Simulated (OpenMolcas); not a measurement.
**SiHCl2F (SMILES F[SiH](Cl)Cl), step by step**

Aim: a series of 17 runs (HF/ANO-XS-MB, CASSCF(8,7)/ANO-XS-VDZ, SC-NEVPT2(8,7)/ANO-XS-VDZ, CASPT2[IPEA 0](8,7)/ANO-XS-VDZ, CASPT2(8,7)/ANO-XS-VDZ, PC-NEVPT2(8,7)/ANO-XS-VDZ, MC-PDFT[ftBLYP](8,7)/ANO-XS-VDZ, RASPT2(8,9)/ANO-XS-VDZ, and more) of Cl2FHSi. 

The results are computed with OpenMolcas 26.06.

**1. The system as given**

The species is SiHCl2F (5 atoms), meant as a singlet with charge 0. SMILES: `F[SiH](Cl)Cl`. The coordinates come from a PBE0-D4/def2-TZVP relaxation.

Bond lengths: F1–Si2 1.581 Å, Si2–Cl3 2.024 Å, Si2–Cl4 2.024 Å, Si2–H5 1.467 Å. Angles: F1–Si2–Cl3 108.4°, F1–Si2–Cl4 108.4°, Cl3–Si2–Cl4 110.2°, F1–Si2–H5 109.1°, Cl3–Si2–H5 110.4°, Cl4–Si2–H5 110.4°.

**2. The energy at HF/ANO-XS-MB (DKH2) (run 1)**

mol.xyz

```xyz
5

F      0.035500    -0.682700     1.466900
Si     0.115700    -0.048400     0.020800
Cl    -0.511900     1.872300     0.131500
Cl    -1.092800    -1.108700    -1.208300
H      1.503300    -0.106100    -0.452400
```

step1.inp

```
* Cl2FHSi Hartree-Fock
&GATEWAY
COORD
mol.xyz
BASIS
ANO-XS-MB
GROUP
NoSym
&SEWARD
RELATIVISTIC
R02E00
&SCF
PRORBITALS
0
```

On the command line:

```sh
$ export MOLCAS_MEM=1860
$ pymolcas step1.inp > step1.log
```

Standard output, cut to the lines that bear on the results:

```text
--- Start Module: gateway ---
[...]
--- Stop Module: gateway /rc=_RC_ALL_IS_WELL_ ---
--- Start Module: seward ---
[...]
      Basis functions           33
--- Stop Module: seward /rc=_RC_ALL_IS_WELL_ ---
[...]
--- Start Module: scf ---
[...]
       Convergence after   8 Iterations
[...]
::    Total SCF energy                              -1311.2740111892
[...]
      Total spin, S                                     0.0000000000
[...]
      Total electronic charge=   58.000000
      Total            charge=   -0.000000
[...]
      Dipole Moment (debye):
      Origin of the operator (angstrom)=   -0.4298    0.1041   -0.0819
                   X=  1.8959E+00               Y= -2.5644E-02               Z= -7.6483E-01           Total=  2.0445E+00
      Quadrupole Moment (debye*angstrom):
[...]
--- Stop Module: scf /rc=_RC_ALL_IS_WELL_ ---
[...]
```

It took 2.5 s on 1 thread of AMD EPYC 7R43 (Zen 3), shared host; peak memory 0.37 GiB.

**3. A single-point energy at CASSCF(8,7)/ANO-XS-VDZ (DKH2, RICD fitting) (run 2)**

mol.xyz is that of step 2.

step2.inp

```
&GATEWAY
Coord=mol.xyz
Basis=ANO-XS-MB
Group=NoSym
&SEWARD
Relativistic=R02E00
&RASSCF
FileOrb=$CurrDir/step1.ScfOrb
Spin=1
Nactel=8 0 0
Inactive=25
Ras2=7
OrbListing=Nothing
>>> COPY $Project.RunFile RUNFIL1
>>> COPY $Project.RasOrb INPORB
&GATEWAY
Coord=mol.xyz
Basis=ANO-XS-VDZ
Group=NoSym
RICD
&SEWARD
Relativistic=R02E00
>>> COPY $Project.RunFile RUNFIL2
&EXPBAS
&RASSCF
FileOrb=$Project.ExpOrb
Spin=1
Nactel=8 0 0
Inactive=25
Ras2=7
OrbListing=Few
OrbAppear=Compact
```

On the command line:

```sh
$ export MOLCAS_MEM=1860
$ pymolcas step2.inp > step2.log
```

Standard output, cut to the lines that bear on the results:

```text
--- Start Module: gateway ---
[...]
--- Stop Module: gateway /rc=_RC_ALL_IS_WELL_ ---
[...]
      Basis functions           33
[...]
      Number of active orbitals                  7
[...]
      Spin quantum number                      0.0
[...]
      Active orbitals                            7
[...]
      Number of CSFs                           490
[...]
      Number of root(s) required                 1
[...]
      Convergence after 17 iterations
[...]
      printout of CI-coefficients larger than  0.05 for root  1
      energy=   -1311.300056
      conf/sym  1111111     Coeff  Weight
             1  2222000   0.98925 0.97862
            54  u22dud0   0.05798 0.00336
      Natural orbitals and occupation numbers for root  1
      sym 1:   1.985434   1.995890   1.990402   1.985020   0.021186   0.012883   0.009185
      ************************************************************************************************************************
      *                                                    Final results                                                     *
[...]
::    RASSCF root number  1 Total energy:  -1311.30005602
[...]
      Basis functions           50
[...]
--- Start Module: expbas ---
[...]
--- Stop Module: expbas /rc=_RC_ALL_IS_WELL_ ---
--- Start Module: rasscf ---
[...]
      Convergence after 65 iterations
[...]
      Natural orbitals and occupation numbers for root  1
      sym 1:   1.979413   1.983380   1.983538   1.999372   0.016493   0.016655   0.021148
      ************************************************************************************************************************
      *                                                    Final results                                                     *
[...]
::    RASSCF root number  1 Total energy:  -1311.50452752
[...]
      Total electronic charge=   58.000000
      Total            charge=   -0.000000
[...]
      Dipole Moment (debye):
      Origin of the operator (angstrom)=   -0.4298    0.1041   -0.0819
                   X=  1.9915E+00               Y= -1.2179E-01               Z= -5.9226E-01           Total=  2.0813E+00
      Quadrupole Moment (debye*angstrom):
[...]
--- Stop Module: rasscf /rc=_RC_ALL_IS_WELL_ ---
[...]
```

It took 14 s on 1 thread of AMD EPYC 7R43 (Zen 3), shared host; peak memory 0.37 GiB.

Runs 3 to 8 aren't shown in full; the table further down has their settings and results.

**4. A single-point energy at CASPT2(8,7)/ANO-XS-VDZ (DKH2, RICD fitting, ipea shift 0.25 Eh, pt2 variant SS, real shift 0.1 Eh) (run 9)**

mol.xyz is that of step 3.

step9.inp

```
* Cl2FHSi CASPT2
>>> EXPORT MOLCAS_PRINT=2

&GATEWAY
 Coord
 mol.xyz
 Basis
 ANO-XS-VDZ
 Group
 NoSym
 RICD

&SEWARD
 Relativistic
 R02E00

&RASSCF
 FileOrb
 $CurrDir/step2.RasOrb
 Spin
 1
 Nactel
 8 0 0
 Inactive
 25
 Ras2
 7
 OrbListing
 Few
 OrbAppear
 Compact

&CASPT2
 IPEA
 0.25
 Shift
 0.1
 Convergence
 0.0001
```

On the command line:

```sh
$ export MOLCAS_MEM=1860
$ pymolcas step9.inp > step9.log
```

Standard output, cut to the lines that bear on the results:

```text
--- Start Module: gateway ---
[...]
--- Stop Module: gateway /rc=_RC_ALL_IS_WELL_ ---
[...]
      Basis functions           50
[...]
--- Start Module: rasscf ---
[...]
      Number of active orbitals                  7
[...]
      Spin quantum number                      0.0
[...]
      Active orbitals                            7
[...]
      Number of CSFs                           490
[...]
      Number of root(s) required                 1
[...]
      Convergence after  5 iterations
[...]
      printout of CI-coefficients larger than  0.05 for root  1
      energy=   -1311.504528
      conf/sym  1111111     Coeff  Weight
             1  2222000  -0.98658 0.97334
            71  2202200   0.05216 0.00272
           117  u2d2u0d   0.05030 0.00253
           134  2022020   0.05251 0.00276
           159  ud220ud   0.05068 0.00257
           185  0222002   0.06721 0.00452
[...]
      Natural orbitals and occupation numbers for root  1
      sym 1:   1.979413   1.983380   1.983538   1.999372   0.016493   0.016655   0.021148
      ************************************************************************************************************************
      *                                                    Final results                                                     *
[...]
::    RASSCF root number  1 Total energy:  -1311.50452752
[...]
      Total electronic charge=   58.000000
      Total            charge=   -0.000000
[...]
      Dipole Moment (debye):
      Origin of the operator (angstrom)=   -0.4298    0.1041   -0.0819
                   X=  1.9915E+00               Y= -1.2176E-01               Z= -5.9225E-01           Total=  2.0813E+00
      Quadrupole Moment (debye*angstrom):
[...]
--- Stop Module: rasscf /rc=_RC_ALL_IS_WELL_ ---
[...]
--- Start Module: caspt2 ---
[...]
      E2 (Variational):          -0.1596284478
      Total energy:           -1311.6641559695
[...]
      Reference weight:           0.94890
[...]
::    CASPT2 Root  1     Total energy:  -1311.66415597
[...]
--- Stop Module: caspt2 /rc=_RC_ALL_IS_WELL_ ---
[...]
```

It took 6.6 s on 1 thread of AMD EPYC 7R43 (Zen 3), shared host; peak memory 0.081 GiB.

Runs 10 to 16 aren't shown in full; the table further down has their settings and results.

[end of part 1 of 2]
